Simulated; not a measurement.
# ThH (rocksalt): a single-point run

Wanted: a converged single-point run for ThH (rocksalt), and a check of what comes out. The structure is shown as the input types it.

Method: DFT PBEsol, scalar-relativistic, plane waves, PAW.

## (1) The starting structure

It takes space group Fm-3m (No. 225, cubic). The conventional cell has a = 5.111 Å, b = 5.111 Å, c = 5.111 Å, α = 90.00°, β = 90.00°, γ = 90.00°. Th (site symmetry m-3m) has 6 H at 2.56 Å as nearest neighbours. H (site symmetry m-3m) is surrounded by 6 Th at 2.56 Å.

As a file:

```cif
data_structure
_symmetry_space_group_name_H-M 'P 1'
_symmetry_Int_Tables_number 1
_cell_length_a 3.6143
_cell_length_b 3.6143
_cell_length_c 3.6143
_cell_angle_alpha 60.000
_cell_angle_beta 60.000
_cell_angle_gamma 60.000
_cell_volume 33.38
loop_
_atom_site_label
_atom_site_type_symbol
_atom_site_fract_x
_atom_site_fract_y
_atom_site_fract_z
_atom_site_occupancy
Th1 Th 0.50000 0.50000 0.50000 1
H1 H 0.00000 0.00000 0.00000 1
```

## (2) Input and run

File input.yaml:

```yaml
crystal:
  lattice:
    - [0.0, 2.5556672912, 2.5556672912]
    - [2.5556672912, 0.0, 2.5556672912]
    - [2.5556672912, 2.5556672912, 0.0]
  atoms:
    - { symbol: Th, position: [0.5, 0.5, 0.5] }
    - { symbol: H, position: [0.0, 0.0, 0.0] }
basis:
  ecutwfc: 420
  ecutrho_ratio: 0
kpoints:
  mp_grid: { grid: [10, 10, 10] }
hamiltonian:
  xc: pbesol
scf:
  occupations: { method: gaussian, width: 0.05 }
  max_iter: 50
output:
  forces: true
  stress: true
```

Command:

```sh
$ dft run input.yaml --threads 4 --pin off --max-ram 4096MiB --backend cpu --events-out ev --progress --plain --runs-dir out
```

The program printed:

```text
Error: invalid value for `basis.ecutrho_ratio`: must be in [1, 1024]; got 0
```

It took 0.13 s on 4 threads of Arm Neoverse V2, shared host; peak memory 0.082 GiB.

## (3) Reading the log

The program refused the input before any cycle. It says: «invalid value for `basis.ecutrho_ratio`: must be in [1, 1024]; got 0»

In the input, basis.ecutrho_ratio is 0. A value lies outside the range that the key allows.

Fix: set basis.ecutrho_ratio to 4.

## (4) The mended run

Besides the cure, the input differs in scf.max_iter, output requests.

Edit input.yaml of step 2 so:

```diff
@@ -10,3 +10,3 @@
   ecutwfc: 420
-  ecutrho_ratio: 0
+  ecutrho_ratio: 4
 kpoints:
@@ -17,3 +17,2 @@
   occupations: { method: gaussian, width: 0.05 }
-  max_iter: 50
 output:
@@ -21 +20,2 @@
   stress: true
+  eigenvalues: true
```

Command:

```sh
$ dft run input.yaml --threads 4 --pin off --max-ram 4096MiB --backend cpu --events-out ev --progress --plain --runs-dir out
```

The main lines of its log:

```text
[...]
Basis set: ecut = 420 eV, 645 PW (Γ), exchange–correlation on 50×50×50 points (8 copies of the dense FFT grid, shifted against one another)
[...]
k-points: 47 of 1000
[...]
SCF iter   1: F=—  HF=-13072.387678 eV  |F-HF|=—  |Δ(HF+E_count)|=         —  Δρ=9.26e-3  dr2=2.91e-2  ethr=1.77e-3  ⟨swp⟩=4.3  Hψ=2623  notcnv=0
preconditioner: auto → none  [insulator: Δε(μ)=0.078 eV  Ē_g=12.377 eV  σ=0.050 eV  W_gap=0.72  n_scr=8 (ndim 8)  ℏωp=21.3 eV  f_vac=0.000  D(μ)=1.65/eV (n_scr^D=14)  ε∞_Penn≈4.0]
SCF iter   2: F=—  HF=-13072.379939 eV  |F-HF|=—  |Δ(HF+E_count)|=   7.74e-3  Δρ=3.55e-3  dr2=3.16e-3  ethr=2.24e-4  ⟨swp⟩=2.1  Hψ=1097  notcnv=0  defer=23
[...]
SCF iter   5: F=—  HF=-13072.379556 eV  |F-HF|=—  |Δ(HF+E_count)|=   5.10e-7  Δρ=2.44e-5  dr2=5.96e-8  ethr=4.35e-8  ⟨swp⟩=2.6  Hψ=722  notcnv=0  defer=23
SCF iter   6: F=-13072.379556 eV  HF=-13072.379556 eV  |F-HF|=6.13e-10  |Δ(HF+E_count)|=   1.22e-8  Δρ=1.34e-6  dr2=7.20e-10  ethr=4.59e-10  ⟨swp⟩=4.6  Hψ=2214  notcnv=0
[...]
SCF converged after 6 iterations
Free energy (F): -13072.379556 eV
[...]
E sigma→0 (E₀):  -13072.378410 eV
[...]
Fermi energy:    15.788293 eV
[...]
  P = ⅓ Tr σ = -0.0008 GPa (-0.008 kbar)
[...]
```

It took 0.46 s on 4 threads of Arm Neoverse V2, shared host; peak memory 0.3 GiB.

## (5) Summary of results

| quantity | value |
| --- | --- |
| first try | refused |
| cause | value out of range |
| second try | converged, 6 SCF cycles |
| energy (zero set by the potentials) | -13072.3796 eV |
| pressure | 0.00 GPa |
| gap on the mesh | none (metal on this mesh) |
| largest force | 0.000 eV/Å |

**Reading.** With the input mended the run converges in 6 SCF cycles.
